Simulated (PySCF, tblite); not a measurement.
# C₇H₈S: geometry, infrared bands and NMR shifts

What infrared bands and NMR shifts should C₇H₈S (`CC#CC1=CSCC1`) show?

Programs: tblite 0.8.0 and PySCF 2.14.0, with density-fitted response routines of our own. Each step states its level of theory. These are calculated values for one molecule in the gas phase, unless marked as measured. Atoms are numbered from 0 throughout.

## Step 1: The starting structure

16 atoms, charge 0, multiplicity 1; geometry from: force field or distance geometry start.

Bonds of the start (Å): C0–C1 1.47, C1–C2 1.19, C2–C3 1.43, C3–C4 1.35, C4–S5 1.73, S5–C6 1.82, C6–C7 1.53, C7–C3 1.49, C0–H8 1.09, C0–H9 1.09, C0–H10 1.09, C4–H11 1.08, C6–H12 1.09, C6–H13 1.10, C7–H14 1.10, C7–H15 1.09.

## Step 2: Geometry optimisation with GFN2-xTB

Job settings and geometry (Å):

```
{"job": {"kind": "relax", "xc": "GFN2-xTB", "basis": "xTB"}, "charge": 0, "multiplicity": 1}
C      3.508100     0.025200    -0.732900
C      2.083200     0.057900    -0.359700
C      0.938900     0.071300    -0.031300
C     -0.440500     0.107600     0.325700
C     -0.838500     0.176500     1.616900
S     -2.562300     0.203200     1.806100
C     -2.844100    -0.262000     0.066100
C     -1.543500     0.062600    -0.671300
H      3.846500    -1.002500    -0.888700
H      3.657600     0.585000    -1.654600
H      4.118900     0.475100     0.046300
H     -0.173400     0.229700     2.462500
H     -3.705700     0.275300    -0.336200
H     -3.051500    -1.339900     0.027100
H     -1.632400     1.039600    -1.174000
H     -1.368800    -0.695700    -1.436300
```

Run with:

```bash
> OMP_NUM_THREADS=1 python probes_run.py task.json out
```

The driver reads the jobs from task.json and runs them one after another.

Standard output:

```text
step      E/eV     max force
  0    -605.04393    2.424
  1    -604.96268    5.233
  2    -605.09718    0.510
  3    -605.10213    0.392
  4    -605.10743    0.241
  5    -605.11583    0.195
  6    -605.11780    0.156
  7    -605.11980    0.066
  8    -605.12033    0.065
  9    -605.12083    0.046
 10    -605.12113    0.040
 11    -605.12136    0.038
 12    -605.12152    0.041
 13    -605.12171    0.040
 14    -605.12194    0.044
 15    -605.12217    0.033
 16    -605.12232    0.024
 17    -605.12240    0.021
 18    -605.12247    0.022
 19    -605.12256    0.027
 20    -605.12266    0.029
 21    -605.12274    0.022
 22    -605.12282    0.020
 23    -605.12293    0.025
 24    -605.12308    0.029
 25    -605.12323    0.028
 26    -605.12334    0.020
 27    -605.12341    0.023
 28    -605.12348    0.022
 29    -605.12357    0.023
 30    -605.12366    0.022
 31    -605.12376    0.025
 32    -605.12389    0.029
 33    -605.12407    0.030
 34    -605.12427    0.034
 35    -605.12442    0.033
 36    -605.12450    0.024
 37    -605.12456    0.022
 38    -605.12462    0.019
 39    -605.12465    0.014
 40    -605.12467    0.009
```

Relaxation path: (not every step is listed) (the energy doesn't fall at every step)

```csv
step,energy from step 0 (eV),largest force (eV/Å)
0,0.0000,2.4244
1,0.0813,5.2328
2,-0.0532,0.5103
3,-0.0582,0.3920
4,-0.0635,0.2414
5,-0.0719,0.1945
6,-0.0739,0.1560
7,-0.0759,0.0661
8,-0.0764,0.0647
10,-0.0772,0.0396
12,-0.0776,0.0406
14,-0.0780,0.0437
16,-0.0784,0.0235
18,-0.0785,0.0218
20,-0.0787,0.0285
22,-0.0789,0.0205
24,-0.0791,0.0291
26,-0.0794,0.0202
28,-0.0795,0.0220
30,-0.0797,0.0220
32,-0.0800,0.0289
34,-0.0803,0.0343
35,-0.0805,0.0325
36,-0.0806,0.0241
37,-0.0806,0.0224
38,-0.0807,0.0187
39,-0.0807,0.0140
40,-0.0807,0.0092
```

Distances of close pairs at the start and the end, largest changes first:

```csv
bond,before (Å),after (Å),change (Å)
C0–C1,1.473,1.444,-0.029
C3–C7,1.487,1.510,+0.023
C2–C3,1.425,1.405,-0.020
C3–C4,1.353,1.337,-0.016
S5–C6,1.823,1.838,+0.015
C1–C2,1.191,1.204,+0.014
C4–S5,1.734,1.743,+0.008
C6–H13,1.098,1.091,-0.008
```

The final coordinates are the input of the step that follows.

## Step 3: Infrared spectrum with GFN2-xTB

Job settings and geometry (Å):

```
{"job": {"kind": "ir", "xc": "GFN2-xTB", "basis": "xTB"}, "charge": 0, "multiplicity": 1}
C      3.472987     0.028542    -0.759674
C      2.087643     0.059734    -0.352652
C      0.936406     0.087460    -0.000605
C     -0.417577     0.096849     0.373900
C     -0.856586     0.181248     1.633825
S     -2.588665     0.147089     1.821606
C     -2.816650    -0.260965     0.044053
C     -1.503816     0.043829    -0.673903
H      3.793207    -1.001629    -0.919127
H      3.602655     0.584286    -1.688318
H      4.099296     0.477222     0.011129
H     -0.257534     0.268479     2.520090
H     -3.654823     0.322110    -0.330136
H     -3.068331    -1.320990    -0.005297
H     -1.550550     1.012068    -1.183063
H     -1.285261    -0.716387    -1.426095
```

Standard output:

```text
mode    cm-1     km/mol
  1     -31.9      0.05
  2      72.6      0.72
  3      86.1      0.62
  4     111.1      0.22
  5     245.0      3.62
  6     263.7      1.48
  7     321.2      1.11
  8     398.7      0.12
  9     433.9      1.90
 10     459.1      0.90
 11     500.9      0.72
 12     702.7      3.54
 13     761.7     10.78
 14     791.0     10.78
 15     824.4     52.60
 16     858.7      6.82
 17     978.6      0.50
 18     988.9      6.31
 19    1020.7      9.41
 20    1024.6      8.19
 21    1057.2      2.47
 22    1108.1      0.11
 23    1150.6      5.46
 24    1172.2      4.04
 25    1244.3      5.30
 26    1269.9     12.04
 27    1322.0     11.15
 28    1390.4      1.09
 29    1451.4      0.68
 30    1453.2      5.57
 31    1453.8      5.99
 32    1475.4      1.65
 33    1623.1     47.39
 34    2363.9     30.07
 35    2935.6     21.69
 36    2974.8     16.55
 37    2984.3     26.20
 38    2993.3     26.80
 39    3001.0     24.92
 40    3007.7     37.96
 41    3019.3     15.13
 42    3150.0     10.39
```

The strongest bands and the atoms that carry them (share of the mass-weighted mode):

```csv
cm⁻¹,km/mol,atoms
824,52.6,"C4 60 %, S5 18 %, H11 15 %"
1623,47.4,"C3 57 %, C4 37 %"
2364,30.1,"C1 50 %, C2 49 %"
2936,21.7,H14 85 %
2984,26.2,"H15 71 %, H13 19 %"
2993,26.8,H8 81 %
3001,24.9,"H9 54 %, H10 35 %"
3008,38.0,"H10 55 %, H9 31 %, H8 11 %"
```

## Step 4: Shielding tensors: PBE0/pcSseg-1

Settings changed since step 3:

```diff
@@ -1,2 +1,2 @@
-{"job": {"kind": "ir", "xc": "GFN2-xTB", "basis": "xTB"}, "charge": 0, "multiplicity": 1}
+{"job": {"kind": "nmr", "xc": "PBE0", "basis": "pcSseg-1"}, "charge": 0, "multiplicity": 1}
 C      3.472987     0.028542    -0.759674
```

With the program's defaults for keys left out, this is: GIAO PBE0/pcSseg-1 NMR shielding, non-relativistic, gas phase.

Standard output:

```text
coarse grid: 14192 points
cycle   1  E = -669.0676896509  dE =  1.237e+00  |g| = 3.606e-01  |ddm| = 4.182e+00
cycle   2  E = -669.0739780627  dE = -6.288e-03  |g| = 3.259e-01  |ddm| = 9.798e-01
cycle   3  E = -669.1014956347  dE = -2.752e-02  |g| = 1.073e-01  |ddm| = 5.592e-01
cycle   4  E = -669.1043163909  dE = -2.821e-03  |g| = 4.086e-02  |ddm| = 1.704e-01
cycle   5  E = -669.1046698598  dE = -3.535e-04  |g| = 1.398e-02  |ddm| = 4.394e-02
cycle   6  E = -669.1047155361  dE = -4.568e-05  |g| = 5.399e-03  |ddm| = 1.905e-02
cycle   7  E = -669.1047222414  dE = -6.705e-06  |g| = 1.591e-03  |ddm| = 6.319e-03
final grid: 133184 points
cycle   8  E = -669.1568292550  dE = -2.583e-05  |g| = 1.024e-02  |ddm| = 8.258e-02
cycle   9  E = -669.1568014145  dE =  2.784e-05  |g| = 1.444e-02  |ddm| = 3.048e-02
cycle  10  E = -669.1568546526  dE = -5.324e-05  |g| = 2.630e-03  |ddm| = 2.013e-02
cycle  11  E = -669.1568563324  dE = -1.680e-06  |g| = 5.148e-04  |ddm| = 2.597e-03
cycle  12  E = -669.1568563966  dE = -6.417e-08  |g| = 1.055e-04  |ddm| = 6.565e-04
cycle  13  E = -669.1568563990  dE = -2.439e-09  |g| = 2.367e-05  |ddm| = 1.189e-04
cycle  14  E = -669.1568563992  dE = -1.489e-10  |g| = 5.582e-06  |ddm| = 4.345e-05
converged SCF energy = -669.1568563992

GIAO shielding tensors (ppm)
atom      isotropic    diamagn.    paramagn.     s11        s22        s33       span
  0 C      181.143     253.992     -72.849    173.788    174.508    195.133     21.344
  1 C       90.764     268.222    -177.458     16.979     36.420    218.892    201.913
  2 C      105.221     245.224    -140.002     14.084     19.241    282.340    268.256
  3 C       67.393     265.297    -197.904    -21.158     96.912    126.426    147.584
  4 C       44.058     251.245    -207.188    -55.485     60.157    127.502    182.987
  5 S      429.561    1054.477    -624.916    267.381    308.451    712.852    445.471
  6 C      149.979     250.295    -100.316    109.380    164.943    175.615     66.235
  7 C      145.067     244.516     -99.449    110.738    152.218    172.244     61.505
  8 H       29.487      28.945       0.542     24.279     27.857     36.326     12.047
  9 H       29.580      29.033       0.547     24.395     27.948     36.397     12.002
 10 H       29.545      28.312       1.233     24.400     27.882     36.353     11.953
 11 H       25.489      31.963      -6.474     23.377     25.861     27.230      3.854
 12 H       28.565      28.427       0.138     23.847     26.624     35.224     11.377
 13 H       28.331      29.268      -0.937     22.391     27.094     35.507     13.116
 14 H       28.733      29.773      -1.040     23.771     28.307     34.121     10.349
 15 H       28.933      30.424      -1.491     24.271     28.516     34.012      9.741
```

It took 32 s on 1 thread of Arm Neoverse V1, shared host; peak memory 0.95 GiB.

The references, computed at this level on geometries of the same kind, shield at (ppm): 1H TMS 31.72, 13C TMS 186.9, 33S CS2 504. Their shielding less the atom's gives the shift. The references are single molecules in the gas phase. Atoms listed in one row are averaged.

```csv
atoms,environment,σ (ppm),δ (ppm),δ scaled to CDCl3
C4,alkene CH,44.1,142.9,133.1
C3,fully substituted alkene carbon,67.4,119.5,114.7
C1,alkyne carbon,90.8,96.2,91.9
C2,alkyne carbon,105.2,81.7,77.8
C7,allylic sp3 CH2,145.1,41.9,38.9
C6,sp3 CH2 bonded to S,150.0,36.9,29.7
C0,propargylic methyl carbon,181.1,5.8,3.7
H11,hydrogen on an alkene CH,25.49,6.23,5.98
"H12, H13",hydrogen on an sp3 CH2 bonded to S,28.45,3.27,3.19
"H14, H15",hydrogen on an allylic sp3 CH2,28.83,2.88,2.82
"H8, H9, H10",hydrogen on a propargylic methyl carbon,29.54,2.18,2.16
S5,sulfide sulfur,430,74,–
```

The scaled column applies a straight-line fit of computed shieldings to shifts measured in CDCl3, with any fitted terms for Cl, Br or S neighbours (root-mean-square error 0.16 ppm for H, 1.9 ppm for C).

The run also stored atomic charges by several schemes (e):

```csv
atoms,Mulliken,IAO,Hirshfeld,ESP fit
C0,-0.20,-0.43,-0.10,-0.57
C1,-0.30,-0.05,-0.05,0.39
C2,0.27,-0.08,-0.07,-0.78
C3,-0.47,-0.04,-0.02,0.67
C4,-0.13,-0.26,-0.07,-0.49
S5,0.08,0.15,0.01,-0.10
C6,-0.32,-0.34,-0.06,-0.20
C7,-0.09,-0.26,-0.06,-0.35
```

Mayer bond orders: C0–C1 1.24, C1–C2 2.27, C2–C3 1.08, C3–C4 1.75, C4–S5 1.06, S5–C6 0.98, C6–C7 1.00, C7–C3 1.03.

Ring of atoms C3, C4, S5, C6, C7: NICS(0) -5.3, NICS(1) -2.9, NICS(1)zz -0.7 ppm.

Orbitals, density, ELF and potential are computed afterwards from the orbital file.

Frontier orbitals at PBE0/pcSseg-1, with the share of their density that lies nearest to each atom:

```csv
orbital,energy (eV),lies on
HOMO,-5.62,"S5 39 %; C1, C3 about 16 % each; C4 11 %"
LUMO,-0.46,"C4 29 %; C1, C3 about 18 % each; S5 9 %"
```

ELF in a plane through or near 10 of the atoms.

Ten even steps from '0' (0.00) to '9' (1.00):
```
0000000000000000000000000000
0000000000000000000000000000
0000000000000000000000000000
0000000000000000000000000000
0000000000000000000000000000
0000000000000014410000000000
0000256100110048851013100000
0000589503552027555479830000
0000489645775125628589940000
0000253290685769678447510000
0001797681543961404872000000
0005999436886658635345200000
0003999115663155185747510000
0000464001320077377229720000
0000000000000699822788520000
0000000000000899800455200000
0000000000000289300000000000
0000000000000000000000000000
0000000000000000000000000000
0000000000000000000000000000
```
The map spans 13.3 Å across and 10.2 Å up, centred on the molecule. Atoms in the plane (x, y in Å): C0 (-3.5, 0.1), C1 (-2.1, 0.0), C2 (-0.9, -0.2), C3 (0.5, -0.4), C4 (1.1, -1.5), S5 (2.8, -1.5), C6 (2.8, 0.4), C7 (1.4, 0.8), H10 (-4.0, -0.7), H11 (0.7, -2.5).

On the surface of density 0.002 e/bohr³ the electrostatic potential runs from -0.91 V near S5 to 0.89 V near H11.

## Step 5: Results

| quantity | value |
| --- | --- |
| strongest single infrared mode (GFN2-xTB) | 824 cm⁻¹, 53 km/mol |
| zero-point energy (GFN2-xTB) | 77.8 kcal/mol |
| 13C shifts against TMS (PBE0/pcSseg-1) | 142.9, 119.5, 96.2, 81.7, 41.9, 36.9, 5.8 ppm |
| 1H shifts against TMS (PBE0/pcSseg-1) | 6.23, 3.27, 2.88, 2.18 ppm |
| 33S shifts against CS2 (PBE0/pcSseg-1) | 74 ppm |
| surface potential, least and greatest | -0.91 V and 0.89 V |

**Reading.** Over 40 steps the energy fell by 0.081 eV; of the bonded pairs, C0–C1 changed most, 1.473 to 1.444 Å. The lowest mode is imaginary (32i cm⁻¹), so the xTB geometry is not a minimum. The strongest single mode, at 824 cm⁻¹, moves mainly C4. Unscaled tight-binding wavenumbers are off by several per cent, some by more. Its intensities can rank the bands wrongly. H11 (hydrogen on an alkene CH) lies farthest downfield among hydrogen, at 6.23 ppm; olefinic region. At PBE0/pcSseg-1: Shielding is most anisotropic at S5 (span 445 ppm, paramagnetic term -625 ppm). At PBE0/pcSseg-1, counted by nearest atom on the grid, the HOMO lies on S5 39 %; C1, C3 about 16 % each, the LUMO on C4 29 %; C1, C3 about 18 % each.
